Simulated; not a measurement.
# Zr3SiO8: the cell at several levels of theory, part 2 of 3

The system is Zr3SiO8 built on the tetragonal host prototype, a generated structure that needn't be the ground state.

Plane waves. The steps go on from the part before.

### Step 3. r2SCAN: cell and atoms

The cell of step 2 is the starting point.

input.yaml reads:

```yaml
crystal:
  lattice:
    - [3.4674296994, 0.0, 0.0]
    - [0.0, 7.1435212925, 0.0]
    - [0.0, 0.0, 5.465238818]
  atoms:
    - { symbol: Zr, position: [0.5, 0.2428274686, 0.4903534289] }
    - { symbol: Zr, position: [0.0, 0.0, -0.0244677464] }
    - { symbol: O, position: [0.5, 0.0, 0.2699034684] }
    - { symbol: O, position: [0.0, 0.2843420533, 0.1577845722] }
    - { symbol: O, position: [0.0, 0.2346673685, 0.676784978] }
    - { symbol: O, position: [0.5, 0.0, 0.7879409508] }
    - { symbol: Zr, position: [0.5, 0.7571725314, 0.4903534289] }
    - { symbol: Si, position: [0.0, 0.5, 0.0248859256] }
    - { symbol: O, position: [0.5, 0.5, 0.3909643379] }
    - { symbol: O, position: [0.0, 0.7156579467, 0.1577845722] }
    - { symbol: O, position: [0.0, 0.7653326315, 0.676784978] }
    - { symbol: O, position: [0.5, 0.5, 0.9009271054] }
kpoints:
  mp_grid: { grid: [6, 4, 4] }
hamiltonian:
  xc: r2scan
scf:
  occupations: { method: fermi_dirac, width: 0.02 }
relax:
  f_tol: 0.005
  cell: {}
output:
  write_density: true
  write_potential: true
  elf: true
  volumetric_format: npy
```

Standard output:

```text
Engine: dft, x86_64-unknown-linux-gnu
Pseudopotentials: kind: paw
Pseudopotential: Zr, paw, valence charge 12, recommended cutoff 500 eV (meta_gga), Zr.paw
Pseudopotential: O, paw, valence charge 6, recommended cutoff 500 eV (meta_gga), O.paw
Pseudopotential: Si, paw, valence charge 4, recommended cutoff 500 eV (meta_gga), Si.paw
Functional definition: r2SCAN
  parameter k0 = 0.174
  parameter k1 = 0.065
  parameter a1 = 4.9479
  exchange = r2scan_x(k0 = k0, k1 = k1, a1 = a1)
  correlation = r2scan_c
Crystal: 12 atoms, lattice volume = 135.372 Å³
Basis set: ecut = 500 eV, 3453 PW (Γ), exchange–correlation on 108×216×160 points (64 copies of the dense FFT grid, shifted against one another)
Bands: 56, of which v1, the nominal top of the filled ones, is band 44 counted from 1 (43 counted from 0)
Symmetry: 4 space group operations
Space group: Pmm2 (ITA 25), of the structure as read, at distance tolerance 5.1e-5 Å
k-points: 36 of 96 (time reversal used)
Non-local potential: Zr, projectors of the file, l = 0: 3, l = 1: 2, l = 2: 2, l = 3: 2
Non-local potential: O, projectors of the file, l = 0: 2, l = 1: 2, l = 2: 1
Non-local potential: Si, projectors of the file, l = 0: 2, l = 1: 2, l = 2: 2
PAW form: soft (Blöchl's): semilocal exchange-correlation on the pseudo side does not see the compensation charge
PAW frozen core: Zr, regenerated for the run's functional (the file was generated under x = pbe(κ = 0.804, μ = 0.2195149727645171), c = pbe(β = 0.06672455060314922))
PAW frozen core: O, regenerated for the run's functional (the file was generated under x = pbe(κ = 0.804, μ = 0.2195149727645171), c = pbe(β = 0.06672455060314922))
PAW frozen core: Si, regenerated for the run's functional (the file was generated under x = pbe(κ = 0.804, μ = 0.2195149727645171), c = pbe(β = 0.06672455060314922))
PAW one-centre angular grid: Zr, 590 points (default); XC on 160 Gauss nodes
PAW one-centre angular grid: O, 302 points (default); XC on 160 Gauss nodes
PAW one-centre angular grid: Si, 302 points (default); XC on 160 Gauss nodes
Initial density: superposition of atomic densities (neutral atoms: chi_scale 0, normalization atom), corrected by the library's trained network
Initial wavefunctions: pseudopotential atomic-orbital guess
Functional: x = r2scan, c = r2scan; τ floored in thin density (d = 2e-4 eV/Å³)
SCF iter   1: F=—  HF=-17791.264416 eV  |F-HF|=—  |Δ(HF+E_count)|=         —  Δρ=1.41e-2  dr2=3.22e-1  dr2_τ=7.63e-1  ethr=1.77e-3  ⟨swp⟩=6.3  Hψ=7577  notcnv=0  defer=11
preconditioner: auto → Resta (q_TF=auto, 2.539 Å⁻¹)  ε∞=3.8  [insulator: Δε(μ)=3.643 eV  Ē_g=17.230 eV  σ=0.020 eV  W_gap=1.00  n_scr=42 (ndim 8)  ℏωp=28.9 eV  f_vac=0.009  D(μ)=0.00/eV (n_scr^D=0)  ε∞_Penn≈3.8]
SCF iter   2: F=—  HF=-17791.484378 eV  |F-HF|=—  |Δ(HF+E_count)|=   2.20e-1  Δρ=6.70e-3  dr2=3.17e-2  dr2_τ=1.10e-2  ethr=3.66e-4  ⟨swp⟩=2.0  Hψ=3666  notcnv=0  defer=189
SCF iter   3: F=—  HF=-17791.482737 eV  |F-HF|=—  |Δ(HF+E_count)|=   1.64e-3  Δρ=2.81e-3  dr2=6.87e-3  dr2_τ=7.19e-4  ethr=3.60e-5  ⟨swp⟩=2.1  Hψ=3071  notcnv=0  defer=189
SCF iter   4: F=—  HF=-17791.482354 eV  |F-HF|=—  |Δ(HF+E_count)|=   3.84e-4  Δρ=7.02e-4  dr2=5.02e-4  dr2_τ=1.04e-4  ethr=7.80e-6  ⟨swp⟩=2.0  Hψ=3235  notcnv=0  defer=189
SCF iter   5: F=—  HF=-17791.482310 eV  |F-HF|=—  |Δ(HF+E_count)|=   4.37e-5  Δρ=2.32e-4  dr2=5.85e-5  dr2_τ=9.32e-6  ethr=5.70e-7  ⟨swp⟩=2.0  Hψ=2977  notcnv=0  defer=189
SCF iter   6: F=—  HF=-17791.482293 eV  |F-HF|=—  |Δ(HF+E_count)|=   1.66e-5  Δρ=6.44e-5  dr2=4.97e-6  dr2_τ=4.69e-7  ethr=6.65e-8  ⟨swp⟩=2.0  Hψ=2732  notcnv=0  defer=189
SCF iter   7: F=—  HF=-17791.482295 eV  |F-HF|=—  |Δ(HF+E_count)|=   1.66e-6  Δρ=3.54e-5  dr2=1.35e-6  dr2_τ=1.98e-7  ethr=5.65e-9  ⟨swp⟩=2.0  Hψ=2981  notcnv=0  defer=189
SCF iter   8: F=—  HF=-17791.482295 eV  |F-HF|=—  |Δ(HF+E_count)|=   1.82e-7  Δρ=8.49e-6  dr2=1.00e-7  dr2_τ=6.39e-9  ethr=1.14e-10  ⟨swp⟩=9.7  Hψ=17529  notcnv=0
SCF iter   9: F=-17791.482295 eV  HF=-17791.482295 eV  |F-HF|=9.47e-9  |Δ(HF+E_count)|=   1.32e-8  Δρ=3.31e-6  dr2=1.42e-8  dr2_τ=1.15e-9  ethr=1.14e-10  ⟨swp⟩=10.9  Hψ=18725  notcnv=0
SCF 1 converged in 9 iterations: F = -17791.482295 eV  dr2 = 1.42e-8
relax step   1: F+E_penalty+E_count = -17791.48229475 eV  Δ(F+E_penalty+E_count) = +0.000e0 eV  max|allowed force component| = 3.037e-1 eV/Å  Δτ_max = 0.0000 Å  P = -4.540 GPa  Ω = 135.372 Å³  (9 SCF iters, dr2 threshold 1.00e-7 eV, accepted)
[... from here on, the SCF cycles and remarks between the steps are left out ...]
relax step   2: F+E_penalty+E_count = -17791.52158684 eV  Δ(F+E_penalty+E_count) = -3.929e-2 eV  max|allowed force component| = 2.262e-1 eV/Å  Δτ_max = 0.0119 Å  P = +0.444 GPa  Ω = 131.956 Å³  energy of the carried Pulay correction = +2.348e-3 eV  (6 SCF iters, dr2 threshold 1.20e-6 eV, accepted)
relax step   3: F+E_penalty+E_count = -17791.52626346 eV  Δ(F+E_penalty+E_count) = -4.677e-3 eV  max|allowed force component| = 7.794e-2 eV/Å  Δτ_max = 0.0130 Å  P = +0.023 GPa  Ω = 132.321 Å³  energy of the carried Pulay correction = +2.094e-3 eV  (5 SCF iters, dr2 threshold 1.20e-6 eV, accepted)
relax step   4: F+E_penalty+E_count = -17791.52713683 eV  Δ(F+E_penalty+E_count) = -8.734e-4 eV  max|allowed force component| = 6.095e-2 eV/Å  Δτ_max = 0.0042 Å  P = -0.098 GPa  Ω = 132.369 Å³  energy of the carried Pulay correction = +2.061e-3 eV  (5 SCF iters, dr2 threshold 3.80e-7 eV, accepted)
relax step   5: F+E_penalty+E_count = -17791.52766419 eV  Δ(F+E_penalty+E_count) = -5.274e-4 eV  max|allowed force component| = 4.597e-2 eV/Å  Δτ_max = 0.0050 Å  P = -0.034 GPa  Ω = 132.347 Å³  energy of the carried Pulay correction = +2.076e-3 eV  (5 SCF iters, dr2 threshold 2.32e-7 eV, accepted)
relax step   6: F+E_penalty+E_count = -17791.52850520 eV  Δ(F+E_penalty+E_count) = -8.410e-4 eV  max|allowed force component| = 1.228e-1 eV/Å  Δτ_max = 0.0338 Å  P = +0.056 GPa  Ω = 132.279 Å³  energy of the carried Pulay correction = +2.124e-3 eV  (7 SCF iters, dr2 threshold 1.32e-7 eV, accepted)
relax step   7: F+E_penalty+E_count = -17791.52942375 eV  Δ(F+E_penalty+E_count) = -9.186e-4 eV  max|allowed force component| = 4.383e-2 eV/Å  Δτ_max = 0.0065 Å  P = +0.025 GPa  Ω = 132.338 Å³  energy of the carried Pulay correction = +2.082e-3 eV  (4 SCF iters, dr2 threshold 9.42e-7 eV, accepted)
relax step   8: F+E_penalty+E_count = -17791.52985443 eV  Δ(F+E_penalty+E_count) = -4.307e-4 eV  max|allowed force component| = 3.928e-2 eV/Å  Δτ_max = 0.0147 Å  P = +0.016 GPa  Ω = 132.388 Å³  energy of the carried Pulay correction = +2.048e-3 eV  (7 SCF iters, dr2 threshold 1.53e-7 eV, accepted)
relax step   9: F+E_penalty+E_count = -17791.53022264 eV  Δ(F+E_penalty+E_count) = -3.682e-4 eV  max|allowed force component| = 2.466e-2 eV/Å  Δτ_max = 0.0058 Å  P = +0.047 GPa  Ω = 132.384 Å³  energy of the carried Pulay correction = +2.050e-3 eV  (5 SCF iters, dr2 threshold 9.64e-8 eV, accepted)
relax step  10: F+E_penalty+E_count = -17791.53037512 eV  Δ(F+E_penalty+E_count) = -1.525e-4 eV  max|allowed force component| = 1.502e-2 eV/Å  Δτ_max = 0.0117 Å  P = +0.037 GPa  Ω = 132.464 Å³  energy of the carried Pulay correction = +1.995e-3 eV  (7 SCF iters, dr2 threshold 7.66e-8 eV, accepted)
relax step  11: F+E_penalty+E_count = -17791.53036048 eV  Δ(F+E_penalty+E_count) = +1.464e-5 eV  max|allowed force component| = 8.472e-3 eV/Å  Δτ_max = 0.0009 Å  P = -0.030 GPa  Ω = 132.503 Å³  energy of the carried Pulay correction = +1.968e-3 eV  (5 SCF iters, dr2 threshold 1.41e-8 eV, accepted)
relax step  12: F+E_penalty+E_count = -17791.53038534 eV  Δ(F+E_penalty+E_count) = -2.486e-5 eV  max|allowed force component| = 1.661e-3 eV/Å  Δτ_max = 0.0008 Å  P = -0.005 GPa  Ω = 132.481 Å³  energy of the carried Pulay correction = +1.983e-3 eV  (5 SCF iters, dr2 threshold 6.82e-9 eV, accepted)
relax step  13: F+E_penalty+E_count = -17791.52840123 eV  Δ(F+E_penalty+E_count) = +1.984e-3 eV  max|allowed force component| = 1.615e-3 eV/Å  Δτ_max = 0.0000 Å  P = +0.006 GPa  Ω = 132.481 Å³  stress off target by 1.00e-2 GPa  SCF on the basis re-selected at this cell (its energy is not comparable with the rows above)  (5 SCF iters)
basis re-selected at this cell: Δ(F+E_penalty+E_count) = +1.984e-3 eV, ΔP = +0.011 GPa vs the last step (what re-selecting the basis moved, of the pressure what is left beyond the Pulay correction that the steps carried, after the strain that the cell walked since its last selection, with what the two solves' SCF thresholds leave and, on support functions, any second-order correction that the steps lacked; it is no measure of the basis error at this ecutwfc). The dense FFT grid was sized anew with the basis: this SCF ran on 25×54×40 points, the steps before it on 27×54×40, so part of this shift can come from that change (see relax.cell in the input reference). This SCF's stress stands 1.00e-2 GPa from its target on what of the cell is left free (relax.cell.stress_tol is 5.00e-2 GPa) and its largest allowed force component is 1.62e-3 eV/Å (relax.f_tol is 5.00e-3 eV/Å): within both
SCF converged after 5 iterations
Free energy (F): -17791.528401 eV
Harris-Foulkes:  -17791.528401 eV  (|F-HF|=1.09e-11)
Internal energy: -17791.528401 eV  (E = F + TS)
E sigma→0 (E₀):  -17791.528401 eV
Fermi energy:    11.731027 eV
--- Per-component energies (eV) ---
  E_band       = -332.412822
  E_kinetic    = 2471.008338
  E_local      = -4565.835567  (includes V_loc(G=0)·N_el)
  E_nonlocal   = 625.251789
  E_hartree    = 1561.119961
  E_xc         = -1115.676362
  E_vxc        = -1542.467757  (∫ρ·V_xc dr)
  E_paw        = -10709.575419  (= ΣΔE_a)
  E_vpaw       = -536.769865  (= ΣTr[D̂ρ^β])
  E_aug_tail   = 0.008319  (compensation charges beyond the density's cutoff)
  E_vtau       = 94.151794  (kinetic-family band-sum trace: ∫τ·v_τ [+ j·A + Jᵃ·Aᵃ] dr)
  E_ewald      = -6057.003275
  E_core_change = -0.826185  (= ΣΔE_core)
  E_smearing   = -0.000000  (= −TS)
  E_closure    = 0.000000  (closes the sum)
  Σ components = -17791.528401   (vs F -17791.528401, Δ=0.00e0)
--- Forces (eV/Å), atoms counted from 1 ---
  atom   1  Zr     0.00000000     0.00161502    -0.00011378
  atom   2  Zr    -0.00000000     0.00000000     0.00032525
  atom   3  O     -0.00000000     0.00000000     0.00117919
  atom   4  O      0.00000000    -0.00011094    -0.00034229
  atom   5  O      0.00000000    -0.00043037     0.00001385
  atom   6  O      0.00000000     0.00000000    -0.00106652
  atom   7  Zr    -0.00000000    -0.00161502    -0.00011378
  atom   8  Si    -0.00000000     0.00000000    -0.00053835
  atom   9  O     -0.00000000     0.00000000    -0.00036183
  atom  10  O      0.00000000     0.00011094    -0.00034229
  atom  11  O      0.00000000     0.00043037     0.00001385
  atom  12  O      0.00000000    -0.00000000     0.00119523
  max |Σ_I F_I| component: 1.51e-4 eV/Å
--- Stress (GPa, compression-positive) ---
        0.002708      -0.000000       0.000000
       -0.000000       0.005552      -0.000000
        0.000000      -0.000000       0.010044
  P = ⅓ Tr σ = 0.0061 GPa (0.061 kbar)
--- Band table (eV; the first three rows and the last of 36) ---
  k-point 0: bands = ["-39.9379", "-38.9885", "-38.9661", "-17.5834", "-17.2546", "-17.1721", "-17.1074", "-16.5555", "-16.5455", "-16.3922", "-16.2772", "-16.2565", "-9.7717", "-8.7306", "-8.5717", "-7.7546", "-7.6546", "-7.5502", "-7.4638", "-6.5814", "3.9826", "4.2313", "4.4663", "4.8313", "4.8769", "4.9142", "5.5963", "5.7431", "6.1025", "6.5251", "6.9276", "7.0796", "7.3141", "7.9140", "7.9995", "8.0624", "8.0788", "8.1421", "8.5575", "8.6627", "8.7120", "9.2725", "9.5708", "9.9684", "13.4517", "14.2971", "14.5898", "14.9323", "15.2543", "15.2879", "16.0355", "16.2183", "16.8987", "17.2672", "17.5592", "18.0495"]
[... 3 lines left out ...]
--- Relaxed structure (12 steps of the walk, 12 accepted, 1 SCFs on fresh bases) ---
  F+E_penalty+E_count = -17791.52840123 eV   max|allowed force component| = 1.615e-3 eV/Å   (the final SCF, on the basis selected at the relaxed cell)
  cell:  # Å, volume = 132.4811 Å³
    - [3.4239726541556896, -2.2014792255657565e-19, 4.350099637694983e-18]
    - [-4.53543837544756e-19, 7.151691611931051, -2.9838748347551475e-33]
    - [6.856471641288717e-18, -2.2828501389193793e-33, 5.4102190476926415]
  atoms:
    - { symbol: Zr, position: [0.5, 0.2419249711326631, 0.48544564253108263] }
    - { symbol: Zr, position: [4.547535892560751e-19, -9.802083235878856e-21, -0.02966524548738309] }
    - { symbol: O, position: [0.5, -9.802083235878898e-21, 0.2608170107692941] }
    - { symbol: O, position: [-5.070106297056386e-19, 0.2858396008507993, 0.16162191173450471] }
    - { symbol: O, position: [-3.3729659133186226e-19, 0.23571521436635673, 0.6792704083595333] }
    - { symbol: O, position: [0.5, -9.802083235878973e-21, 0.7772433415015183] }
    - { symbol: Zr, position: [0.5, 0.7580750288673372, 0.48544564253108263] }
    - { symbol: Si, position: [-2.7906350099427657e-19, 0.5, 0.028075416185687117] }
    - { symbol: O, position: [0.5, 0.5, 0.3999263535901512] }
    - { symbol: O, position: [-1.6448306261508491e-19, 0.7141603991492009, 0.16162191173450471] }
    - { symbol: O, position: [-9.762734336873891e-20, 0.7642847856336433, 0.6792704083595333] }
    - { symbol: O, position: [0.5, 0.5, 0.9109271980904919] }
```

Run time: 98 s. Hardware: 1 × NVIDIA H100 80GB HBM3 with 2 threads of AMD EPYC 7R13 (Zen 3), shared host; peak host memory 1.4 GiB.

The steps:

```
step  energy change (meV/atom)  largest force (eV/Å)  pressure (GPa)  volume (Å³/atom)
   1                       0.0                0.3037           -4.54            11.281
   2                      -3.3                0.2262            0.44            10.996
   3                      -3.7                0.0779            0.02            11.027
   4                      -3.7                0.0610           -0.10            11.031
   5                      -3.8                0.0460           -0.03            11.029
   6                      -3.9                0.1228            0.06            11.023
   7                      -3.9                0.0438            0.03            11.028
   8                      -4.0                0.0393            0.02            11.032
   9                      -4.0                0.0247            0.05            11.032
  10                      -4.0                0.0150            0.04            11.039
  11                      -4.0                0.0085           -0.03            11.042
  12                      -4.0                0.0017           -0.01            11.040
  13                      -3.8                0.0016            0.01            11.040
```

Step 13 solves the same cell on a plane-wave basis chosen anew, so the energy can jump there without a move.

The table lists every geometry solved, with passes on a fresh basis, whose energies don't compare exactly with the rows above.

|  | before | after | change |
| --- | --- | --- | --- |
| a (Å) | 3.467 | 3.424 | -1.25 % |
| b (Å) | 7.144 | 7.152 | +0.11 % |
| c (Å) | 5.465 | 5.410 | -1.01 % |
| volume (Å³/atom) | 11.281 | 11.040 | -2.14 % |
| shortest distance (Å) | 1.703 | 1.693 | -0.57 % |
| space group | Pmm2 | Pmm2 | same |

Density in a lattice plane of the grid's cell (edges 7.15 and 5.41 Å, at 0.000 of the third edge), which holds Zr and O and Si.

Values in e/Å³, 10 rows by 12 columns:
```
4.03 2.17 0.23 0.18 0.14 0.16 0.17 0.16 0.14 0.18 0.23 2.17
0.81 0.42 0.83 1.56 0.38 0.09 0.08 0.09 0.38 1.56 0.83 0.42
0.09 0.24 2.90 7.02 1.09 0.09 0.03 0.09 1.09 7.02 2.90 0.24
0.05 0.17 1.55 3.94 0.69 0.07 0.02 0.07 0.69 3.94 1.55 0.17
0.03 0.07 0.27 0.41 0.16 0.04 0.03 0.04 0.16 0.41 0.27 0.07
0.03 0.04 0.08 0.15 0.11 0.05 0.04 0.05 0.11 0.15 0.08 0.04
0.05 0.05 0.18 0.87 0.73 0.16 0.07 0.16 0.73 0.87 0.18 0.05
0.15 0.11 0.53 5.14 4.28 0.56 0.19 0.56 4.28 5.14 0.53 0.11
2.17 0.80 0.57 4.26 3.52 0.75 0.12 0.75 3.52 4.26 0.57 0.80
3.09 2.93 0.30 0.48 0.54 0.31 0.05 0.31 0.54 0.48 0.30 2.93
```
Columns run along the first of these edges and rows up along the second, over one cell in 12 and 10 even steps from the bottom left corner. Atoms in the plane (fractional): Zr at (1.00, 0.97), O at (0.29, 0.16), O at (0.24, 0.68), Si at (0.50, 0.03), O at (0.71, 0.16), O at (0.76, 0.68).

ELF in the same plane.

Ten even steps from '0' (0.01) to '9' (0.84):
```
269500112211111221100596
998313321111111112331389
752379985201110258997325
001799899510001599899710
004895389720002798359840
015897699620002699679851
004799997400000479999740
001467653100000135676410
000111100000000000111100
000001232100000123210000
000036898510001589863000
000169999852125899996100
100289747985158974798200
762179758994149985797126
898349999972327999994389
059514777731413777741595
```
Columns run along the first of these edges and rows up along the second, over one cell in 24 and 16 even steps from the bottom left corner. Atoms in the plane (fractional): Zr at (1.00, 0.97), O at (0.29, 0.16), O at (0.24, 0.68), Si at (0.50, 0.03), O at (0.71, 0.16), O at (0.76, 0.68).

Both are smooth fields of the valence electrons: close to the nuclei they are not physical.

The highest ELF values outside the cores: 0.87 beside O, off the lines to its neighbours, 0.6 Å from O; 0.86 on the O–Si line, 0.8 Å from O; 0.85 in the shell around O, 0.6 Å from O.

[end of part 2 of 3]
